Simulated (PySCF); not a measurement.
# FeH₄S₄−: ligand-field states

Aim: compute the ligand-field states of FeH₄S₄−.

Programs: PySCF 2.14.0, with routines of our own; each step states its level. All values are computed. Atoms count from 0.

## 1. The starting structure

9 atoms, charge -1, states of the metal's open shell are computed; geometry from: model geometry, bond lengths from ionic radii.

## 2. Ligand-field states: state-averaged CASSCF

What the job is given:

```
{"job": {"kind": "lf", "basis": {"metal": "x2c-TZVPall", "ligand": "x2c-SVPall"}, "nevpt": true}, "charge": -1, "metal": "Fe", "open_shell": "d5"}
Fe     0.000000     0.000000     0.000000
S      1.307698     1.307698     1.307699
H      0.518655     2.385417     1.452036
S     -1.307698    -1.307698     1.307699
H     -0.518655    -2.385417     1.452036
S     -1.307698     1.307698    -1.307699
H     -2.385417     0.518655    -1.452036
S      1.307698    -1.307698    -1.307699
H      2.385417    -0.518655    -1.452036
```

With the program's defaults for keys left out, this is: state-averaged CASSCF of the metal d shell, SC-NEVPT2 on the averaged canonical orbitals, state-interaction spin-orbit coupling.

On the command line:

```bash
$ OMP_NUM_THREADS=1 python lf_run.py task.json out
```

The driver reads the jobs from task.json and runs them one after another.

Standard output:

```text
basis functions 140, electrons 95, active (5e, 5o)
stage 1: DIIS on the effective Fock matrix, level shift 0.30
cycle   1  E = -2857.8112595750  dE = -2.858e+03  max|g| = 3.717e+00
cycle   2  E = -2863.3485376461  dE = -5.537e+00  max|g| = 2.073e+00
cycle   3  E = -2862.8141009452  dE =  5.344e-01  max|g| = 2.680e+00
cycle   4  E = -2865.7550766335  dE = -2.941e+00  max|g| = 1.129e+00
cycle   5  E = -2866.3800371475  dE = -6.250e-01  max|g| = 7.955e-01
cycle   6  E = -2866.9337699536  dE = -5.537e-01  max|g| = 3.839e-01
cycle   7  E = -2867.2017972546  dE = -2.680e-01  max|g| = 1.927e-01
cycle   8  E = -2867.2827654117  dE = -8.097e-02  max|g| = 8.344e-02
cycle   9  E = -2867.2807219733  dE =  2.043e-03  max|g| = 6.828e-02
cycle  10  E = -2867.2552562679  dE =  2.547e-02  max|g| = 1.185e-01
cycle  11  E = -2867.2035412869  dE =  5.171e-02  max|g| = 2.125e-01
...
cycle  48  E = -2867.4952010863  dE = -3.777e-03  max|g| = 1.258e-01
cycle  49  E = -2867.5084696092  dE = -1.327e-02  max|g| = 1.415e-02
cycle  50  E = -2867.5093780400  dE = -9.084e-04  max|g| = 7.184e-03
cycle  51  E = -2867.5095762027  dE = -1.982e-04  max|g| = 1.880e-03
cycle  52  E = -2867.5095913722  dE = -1.517e-05  max|g| = 7.055e-04
cycle  53  E = -2867.5095947923  dE = -3.420e-06  max|g| = 4.533e-04
cycle  54  E = -2867.5095951196  dE = -3.272e-07  max|g| = 9.150e-05
cycle  55  E = -2867.5095951786  dE = -5.900e-08  max|g| = 8.814e-05
cycle  56  E = -2867.5095951838  dE = -5.192e-09  max|g| = 2.644e-05
cycle  57  E = -2867.5095951849  dE = -1.115e-09  max|g| = 1.045e-05
cycle  58  E = -2867.5095951850  dE = -9.913e-11  max|g| = 3.542e-06
converged average energy = -2867.5095951850

 mult deg   label        CASSCF/cm-1   NEVPT2/cm-1
   6   1   6A                  0.0           0.0
   4   1   4A              24013.0       12461.2
   4   2   4E              26950.0       19743.8
   2   2   2E              36538.3       21900.0
   4   1   4B              28134.6       24070.1
   4   2   4E              28414.7       24545.2
   2   1   2B              38057.3       26166.8
   4   1   4B              29827.7       26520.4
   4   1   4A              29523.3       26523.9
   2   1   2A              37792.8       26709.1
   2   1   2B              37451.3       26786.8
   4   2   4E              34717.3       26974.3
   4   1   4A              29767.6       27301.7
   4   1   4B              34724.5       27831.6
   2   1   2B              38766.7       28188.7
   4   1   4B              37402.5       31467.6
   2   1   2A              40130.0       32610.8
   4   1   4A              37598.3       32862.1
   2   2   2E              43390.5       33721.3
   2   2   2E              40284.6       33743.1
   4   2   4E              36829.0       34620.1
   2   2   2E              40841.4       35487.1
   2   1   2A              44853.3       36965.8
   2   1   2B              41358.7       37480.8
   2   1   2B              44433.4       38165.3
   2   1   2A              47273.0       38617.8
   2   2   2E              47462.7       38941.0
   2   1   2A              42327.1       39001.3
   4   1   4A              40210.3       39332.7
   2   1   2B              46561.8       40138.3
   2   2   2E              48963.8       41158.5
   4   2   4E              48331.3       41331.6
   2   1   2A              50790.9       43150.0
   2   1   2B              49659.9       43672.7
   2   1   2B              50430.0       44010.5
   2   1   2A              52199.3       44088.8
   4   1   4A              50044.8       45474.4
   2   1   2A              53147.4       45675.3
   2   1   2B              52129.0       46135.3
   4   1   4B              51266.5       46143.5
   2   1   2B              55201.3       46596.5
   2   2   2E              52259.9       46708.0
   4   1   4B              53602.9       47971.1
   2   2   2E              56063.2       48387.4
   2   2   2E              53563.0       49281.7
   2   2   2E              55781.7       49647.8
   4   2   4E              53528.2       49955.3
   2   1   2A              54616.2       50375.3
   2   1   2A              58091.2       50870.2
   2   2   2E              55261.4       51026.3
   2   1   2B              56058.0       51427.5
   2   1   2A              62747.0       51942.3
   2   1   2B              58803.9       52485.1
   2   2   2E              58799.4       52715.4
   2   1   2A              56943.2       54230.5
   2   1   2B              58001.7       54357.4
   2   1   2A              58906.5       58881.2
   2   1   2A              70388.7       59423.1
   2   1   2B              60320.1       59433.4
   2   1   2B              70931.1       60768.4

spin-orbit levels / cm-1
      0.00  x2  6A 1.00
      1.82  x2  6A 1.00
      5.48  x2  6A 1.00
  12462.82  x2  4A 1.00
  12479.54  x2  4A 1.00
  19713.00  x2  4E 0.99
  19731.44  x2  4E 0.99
  19737.70  x2  4E 0.99
  19750.77  x2  4E 1.00
  21737.60  x2  2E 0.97
  22025.75  x2  2E 0.97
  24045.28  x2  4B 0.98
  24082.48  x2  4B 0.98
  24493.43  x2  4E 1.00
  24570.34  x2  4E 0.97
  24583.48  x2  4E 0.98
  24600.26  x2  4E 0.98
  26180.22  x2  2B 0.90 4B 0.07
  26400.21  x2  4A 0.61 2A 0.35 4A 0.04
  26490.04  x2  4B 0.84 2B 0.05 4E 0.05
  26510.30  x2  4A 0.95
  26522.59  x2  4B 0.99
  26692.95  x2  2A 0.46 4A 0.34 4A 0.11
  26720.02  x2  2B 0.47 4E 0.41 4B 0.05
  26942.94  x2  4E 0.92
  26994.27  x2  4E 0.93 4B 0.03
  27008.13  x2  4E 0.53 2B 0.45
  27087.40  x2  4E 0.93
  27304.34  x2  4A 1.00
  27436.02  x2  4A 0.83 2A 0.16
```

Wall time 20 s (1 thread of Arm Neoverse V1, shared host); peak memory 0.33 GiB.

Key values:

```csv
quantity,value
spin-orbit constant ζ,388 cm⁻¹
```

Powder susceptibility:

```csv
T (K),χT (cm³ K/mol),μ(eff)
2,4.047,5.69
5,4.298,5.86
10,4.359,5.90
20,4.377,5.92
30,4.381,5.92
50,4.383,5.92
75,4.383,5.92
100,4.384,5.92
150,4.384,5.92
200,4.384,5.92
250,4.384,5.92
300,4.384,5.92
```

## 3. Ligand-field states: state-averaged CASSCF (bond length × 0.92)

What the job is given:

```
{"job": {"kind": "lf", "basis": {"metal": "x2c-TZVPall", "ligand": "x2c-SVPall"}, "nevpt": true, "reuse": true}, "charge": -1, "metal": "Fe", "open_shell": "d5"}
Fe     0.000000     0.000000     0.000000
S      1.203082     1.203082     1.203083
H      0.414039     2.280801     1.347420
S     -1.203082    -1.203082     1.203083
H     -0.414039    -2.280801     1.347420
S     -1.203082     1.203082    -1.203083
H     -2.280801     0.414039    -1.347420
S      1.203082    -1.203082    -1.203083
H      2.280801    -0.414039    -1.347420
```

Method: state-averaged CASSCF of the metal d shell, SC-NEVPT2 on the averaged canonical orbitals, state-interaction spin-orbit coupling.

Standard output:

```text
basis functions 140, electrons 95, active (5e, 5o)
start from the orbitals of the previous structure
stage 1: DIIS on the effective Fock matrix, level shift 0.30
cycle   1  E = -2863.8781048288  dE = -2.864e+03  max|g| = 5.281e+00
cycle   2  E = -2866.1215327375  dE = -2.243e+00  max|g| = 9.181e-01
cycle   3  E = -2866.3828572009  dE = -2.613e-01  max|g| = 1.450e+00
cycle   4  E = -2867.3511912294  dE = -9.683e-01  max|g| = 1.520e-01
cycle   5  E = -2867.3909121288  dE = -3.972e-02  max|g| = 1.678e-01
cycle   6  E = -2867.3759846412  dE =  1.493e-02  max|g| = 1.906e-01
cycle   7  E = -2867.2715112609  dE =  1.045e-01  max|g| = 2.500e-01
cycle   8  E = -2867.0350015481  dE =  2.365e-01  max|g| = 2.471e-01
cycle   9  E = -2866.9156059659  dE =  1.194e-01  max|g| = 3.426e-01
cycle  10  E = -2866.7588887156  dE =  1.567e-01  max|g| = 4.894e-01
cycle  11  E = -2866.8407676777  dE = -8.188e-02  max|g| = 4.060e-01
cycle  12  E = -2866.9243999072  dE = -8.363e-02  max|g| = 3.169e-01
cycle  13  E = -2866.9991135136  dE = -7.471e-02  max|g| = 2.225e-01
cycle  14  E = -2867.0168236328  dE = -1.771e-02  max|g| = 2.122e-01
cycle  15  E = -2867.0058341565  dE =  1.099e-02  max|g| = 2.080e-01
stage 2: quasi-Newton rotations from the point of smallest gradient
cycle  17  E = -2867.4012263017  dE = -5.004e-02  max|g| = 1.607e-01
cycle  19  E = -2867.4222680209  dE = -2.104e-02  max|g| = 5.406e-02
cycle  20  E = -2867.4282862134  dE = -6.018e-03  max|g| = 1.472e-02
cycle  21  E = -2867.4287346889  dE = -4.485e-04  max|g| = 3.901e-03
cycle  22  E = -2867.4287677938  dE = -3.310e-05  max|g| = 1.510e-03
cycle  23  E = -2867.4287720663  dE = -4.272e-06  max|g| = 4.414e-04
cycle  24  E = -2867.4287725150  dE = -4.488e-07  max|g| = 1.912e-04
cycle  25  E = -2867.4287726015  dE = -8.646e-08  max|g| = 6.159e-05
cycle  26  E = -2867.4287726080  dE = -6.507e-09  max|g| = 2.074e-05
cycle  27  E = -2867.4287726091  dE = -1.068e-09  max|g| = 6.758e-06
converged average energy = -2867.4287726091

 mult deg   label        CASSCF/cm-1   NEVPT2/cm-1
   6   1   6A                  0.0           0.0
   4   1   4A              18065.9        3443.6
   2   2   2E              28989.9        9556.7
   4   2   4E              22712.6       13234.5
   2   1   2B              31559.3       15507.8
   2   1   2B              30400.9       16134.2
   2   1   2A              30924.2       16356.6
   2   1   2B              32325.1       17496.8
   4   1   4B              24811.2       19477.1
   4   2   4E              25427.5       20803.0
   4   2   4E              30199.4       21167.7
   2   1   2A              34122.1       21810.8
   4   1   4B              27333.8       23097.3
   4   1   4B              30525.8       23260.8
   4   1   4A              27192.5       23857.2
   4   1   4A              27481.3       24959.9
   2   2   2E              37461.7       25782.7
   2   2   2E              35213.2       25843.1
   4   1   4B              34123.4       26928.4
   2   2   2E              36524.2       29709.9
   4   1   4A              34941.0       30123.5
   2   1   2A              41889.5       31827.9
   2   2   2E              42111.4       32185.9
   2   1   2B              37569.1       32731.6
   4   2   4E              35443.0       33143.6
   2   1   2A              40488.8       34104.6
   2   1   2A              38745.4       34508.5
   2   1   2B              40158.0       34729.7
   4   1   4A              38960.0       35012.9
   2   2   2E              44010.3       35419.2
   2   1   2A              45549.4       36085.8
   2   1   2B              42693.5       36406.7
   2   1   2A              46641.6       36757.8
   2   1   2B              45351.6       37765.2
   4   2   4E              44613.4       37885.8
   2   1   2B              49553.7       38636.5
   2   1   2B              45977.0       38648.7
   2   2   2E              47828.3       39216.5
   2   1   2A              48551.7       39559.6
   2   2   2E              50231.6       39729.7
   2   1   2B              48411.1       41472.8
   4   1   4B              49167.3       44649.8
   2   1   2B              52631.5       45370.4
   2   1   2A              53739.7       46086.5
   4   1   4B              51298.1       46849.8
   2   2   2E              50901.3       47210.0
   2   1   2A              51637.6       47441.8
   2   1   2A              57329.7       47997.1
   2   2   2E              52563.6       48308.2
   4   1   4A              48894.2       48340.2
   2   2   2E              53210.0       49286.4
   2   1   2A              55067.6       49989.9
   2   1   2B              55500.6       50141.8
   4   2   4E              52274.8       50156.1
   2   2   2E              55625.8       50817.9
   2   1   2B              56203.6       52092.5
   2   1   2A              64597.9       52896.0
   2   1   2B              66129.0       57671.5
   2   2   2E              67151.0       58056.0
   2   1   2B              60090.8       58551.3

spin-orbit levels / cm-1
      0.00  x2  6A 0.99
     11.84  x2  6A 0.99
     36.24  x2  6A 1.00
   3498.39  x2  4A 0.99
   3530.55  x2  4A 0.98
   9438.85  x2  2E 0.99
   9734.22  x2  2E 0.99
  13160.93  x2  4E 0.96 2B 0.03
  13275.56  x2  4E 0.99
  13298.31  x2  4E 1.00
  13300.61  x2  4E 1.00
  15627.89  x2  2B 0.95
  16173.53  x2  2B 0.97
  16388.45  x2  2A 1.00
  17544.96  x2  2B 0.99
  19520.67  x2  4B 1.00
  19546.19  x2  4B 0.98
  20758.84  x2  4E 0.97
  20827.06  x2  4E 0.98
  20881.15  x2  4E 0.99
  20902.55  x2  4E 0.92 4E 0.07
  21170.68  x2  4E 0.95
  21193.29  x2  4E 0.97
  21212.03  x2  4E 0.95 4E 0.05
  21226.91  x2  4E 0.96
  21911.21  x2  2A 0.95
  23111.29  x2  4B 0.95 4B 0.04
  23159.10  x2  4B 0.98
  23334.85  x2  4B 0.94 4B 0.04
  23354.62  x2  4B 0.97
```

Wall time 11 s (1 thread of Arm Neoverse V1, shared host); peak memory 0.34 GiB.

Warnings kept with the result: strongly covalent, metal-shell active space is small for this complex.

From this job:

```csv
quantity,value
spin-orbit constant ζ,359 cm⁻¹
```

Powder susceptibility:

```csv
T (K),χT (cm³ K/mol),μ(eff)
2,2.830,4.76
20,4.168,5.77
100,4.349,5.90
300,4.361,5.91
```

## 4. Ligand-field states: state-averaged CASSCF (bond length × 0.96)

What the job is given:

```
{"job": {"kind": "lf", "basis": {"metal": "x2c-TZVPall", "ligand": "x2c-SVPall"}, "nevpt": true, "reuse": true}, "charge": -1, "metal": "Fe", "open_shell": "d5"}
Fe     0.000000     0.000000     0.000000
S      1.255390     1.255390     1.255391
H      0.466347     2.333109     1.399728
S     -1.255390    -1.255390     1.255391
H     -0.466347    -2.333109     1.399728
S     -1.255390     1.255390    -1.255391
H     -2.333109     0.466347    -1.399728
S      1.255390    -1.255390    -1.255391
H      2.333109    -0.466347    -1.399728
```

With the program's defaults for keys left out, this is: state-averaged CASSCF of the metal d shell, SC-NEVPT2 on the averaged canonical orbitals, state-interaction spin-orbit coupling.

Standard output:

```text
basis functions 140, electrons 95, active (5e, 5o)
start from the orbitals of the previous structure
stage 1: DIIS on the effective Fock matrix, level shift 0.30
cycle   1  E = -2866.3188401917  dE = -2.866e+03  max|g| = 2.988e+00
cycle   2  E = -2867.4133197397  dE = -1.094e+00  max|g| = 2.431e-01
cycle   3  E = -2866.5807194778  dE =  8.326e-01  max|g| = 8.864e-01
cycle   4  E = -2866.7930499277  dE = -2.123e-01  max|g| = 5.953e-01
cycle   5  E = -2865.8197561228  dE =  9.733e-01  max|g| = 1.149e+00
cycle   6  E = -2864.4556770163  dE =  1.364e+00  max|g| = 1.489e+00
cycle   7  E = -2862.7154397026  dE =  1.740e+00  max|g| = 1.998e+00
cycle   8  E = -2862.1735062155  dE =  5.419e-01  max|g| = 2.145e+00
cycle   9  E = -2862.3009818096  dE = -1.275e-01  max|g| = 2.091e+00
cycle  10  E = -2862.5841072516  dE = -2.831e-01  max|g| = 1.984e+00
cycle  11  E = -2863.0776907081  dE = -4.936e-01  max|g| = 1.785e+00
cycle  12  E = -2863.5872129068  dE = -5.095e-01  max|g| = 1.657e+00
cycle  13  E = -2864.0857194891  dE = -4.985e-01  max|g| = 1.530e+00
cycle  14  E = -2864.4211791508  dE = -3.355e-01  max|g| = 1.542e+00
cycle  15  E = -2867.1235462407  dE = -2.702e+00  max|g| = 1.691e-01
stage 2: quasi-Newton rotations from the point of smallest gradient
cycle  17  E = -2867.2451858200  dE = -1.216e-01  max|g| = 8.159e-02
cycle  19  E = -2867.2593716596  dE = -1.419e-02  max|g| = 4.131e-02
cycle  20  E = -2867.2648416817  dE = -5.470e-03  max|g| = 1.795e-02
cycle  21  E = -2867.2670373504  dE = -2.196e-03  max|g| = 1.979e-02
cycle  22  E = -2867.2730445359  dE = -6.007e-03  max|g| = 3.143e-02
cycle  23  E = -2867.2800333822  dE = -6.989e-03  max|g| = 5.929e-02
cycle  25  E = -2867.3061598279  dE = -2.613e-02  max|g| = 8.045e-02
cycle  26  E = -2867.3749574008  dE = -6.880e-02  max|g| = 1.039e-01
cycle  27  E = -2867.3952581694  dE = -2.030e-02  max|g| = 1.295e-01
cycle  29  E = -2867.4581947120  dE = -6.294e-02  max|g| = 1.154e-01
cycle  30  E = -2867.4603460352  dE = -2.151e-03  max|g| = 1.609e-01
cycle  31  E = -2867.4807560114  dE = -2.041e-02  max|g| = 1.580e-02
cycle  32  E = -2867.4817909437  dE = -1.035e-03  max|g| = 6.758e-03
cycle  33  E = -2867.4820194164  dE = -2.285e-04  max|g| = 1.636e-03
cycle  34  E = -2867.4820327141  dE = -1.330e-05  max|g| = 5.781e-04
cycle  35  E = -2867.4820357829  dE = -3.069e-06  max|g| = 2.436e-04
cycle  36  E = -2867.4820359605  dE = -1.777e-07  max|g| = 4.831e-05
cycle  37  E = -2867.4820359817  dE = -2.113e-08  max|g| = 2.344e-05
cycle  38  E = -2867.4820359833  dE = -1.674e-09  max|g| = 8.710e-06
converged average energy = -2867.4820359833

 mult deg   label        CASSCF/cm-1   NEVPT2/cm-1
   6   1   6A                  0.0           0.0
   4   1   4A              21419.3        8567.7
   2   2   2E              33236.8       16571.2
   4   2   4E              25132.0       17019.5
   2   1   2B              35219.9       21574.4
   4   1   4B              26733.3       22183.2
   2   1   2B              34436.0       22196.0
   2   1   2A              34826.1       22232.9
   4   2   4E              27138.5       22963.7
   2   1   2B              36020.3       23568.1
   4   2   4E              32788.1       24433.6
   4   1   4B              28778.1       25112.6
   4   1   4A              28523.3       25381.8
   4   1   4B              32917.2       25786.3
   4   1   4A              28780.7       26295.4
   2   1   2A              37660.1       27972.6
   4   1   4B              36015.5       29549.5
   2   2   2E              38140.3       30386.1
   2   2   2E              40838.9       30394.1
   4   1   4A              36451.6       31676.5
   2   2   2E              38993.8       33125.3
   4   2   4E              36254.5       34061.3
   2   1   2B              39746.0       35494.8
   2   1   2A              44965.0       35710.3
   2   1   2A              42866.0       35799.0
   2   2   2E              45163.2       36021.5
   2   1   2B              42550.7       36808.3
   2   1   2A              40803.3       37144.9
   4   1   4A              39953.2       37910.4
   2   1   2B              44871.3       38555.7
   2   2   2E              46827.1       38658.8
   4   2   4E              46701.9       39846.2
   2   1   2A              48573.3       40149.2
   2   1   2A              49869.6       40968.4
   2   1   2B              47843.5       41159.4
   2   1   2B              48542.9       41789.9
   2   1   2B              52854.2       42852.6
   2   1   2A              51198.1       43152.1
   2   2   2E              53479.5       43397.2
   2   2   2E              50478.2       43594.7
   2   1   2B              50570.6       44209.0
   4   1   4B              50308.8       45490.9
   4   1   4A              49293.9       46355.0
   4   1   4B              52565.8       47394.6
   2   2   2E              52401.3       48597.2
   2   1   2B              54747.1       49112.7
   2   1   2A              53352.4       49133.1
   2   1   2A              60300.6       49518.0
   2   2   2E              54108.6       49985.4
   4   2   4E              52937.4       50023.1
   2   1   2A              56219.1       50304.0
   2   2   2E              54748.8       50698.9
   2   2   2E              57373.6       51793.7
   2   1   2A              56291.6       51883.8
   2   1   2B              57245.6       52803.4
   2   1   2B              57359.2       52968.3
   2   1   2A              67913.2       56630.5
   2   1   2B              68767.1       59100.6
   2   1   2B              60256.9       59320.8
   2   1   2A              59021.3       59743.9

spin-orbit levels / cm-1
      0.00  x2  6A 1.00
      3.54  x2  6A 1.00
     10.68  x2  6A 1.00
   8578.78  x2  4A 1.00
   8599.21  x2  4A 1.00
  16358.20  x2  2E 0.91 4E 0.08
  16631.12  x2  2E 0.81 4E 0.18
  16974.97  x2  4E 0.98
  17043.72  x2  4E 1.00
  17099.80  x2  4E 0.92 2E 0.08
  17113.66  x2  4E 0.82 2E 0.17
  21610.26  x2  2B 0.95
  21903.10  x2  4B 0.49 2B 0.47
  22198.88  x2  4B 0.96 2A 0.03
  22215.15  x2  2A 0.95 4B 0.03
  22470.17  x2  4B 0.47 2B 0.43 4E 0.09
  22911.66  x2  4E 0.99
  22974.09  x2  4E 0.99
  23023.84  x2  4E 0.97
  23083.88  x2  4E 0.90 2B 0.06
  23541.85  x2  2B 0.92 4B 0.03
  24373.40  x2  4E 0.95 4B 0.03
  24420.80  x2  4E 0.98
  24436.72  x2  4E 0.97
  24496.47  x2  4E 0.99
  25117.83  x2  4B 0.99
  25190.15  x2  4B 0.96 2B 0.03
  25385.49  x2  4A 0.99
  25418.10  x2  4A 0.98
  25831.06  x2  4B 0.97
```

It took 12 s on 1 thread of Arm Neoverse V1, shared host; peak memory 0.34 GiB.

From this job:

```csv
quantity,value
spin-orbit constant ζ,376 cm⁻¹
```

Powder susceptibility:

```csv
T (K),χT (cm³ K/mol),μ(eff)
2,3.667,5.42
20,4.358,5.90
100,4.381,5.92
300,4.382,5.92
```

(Continued in part 2 of 2.)
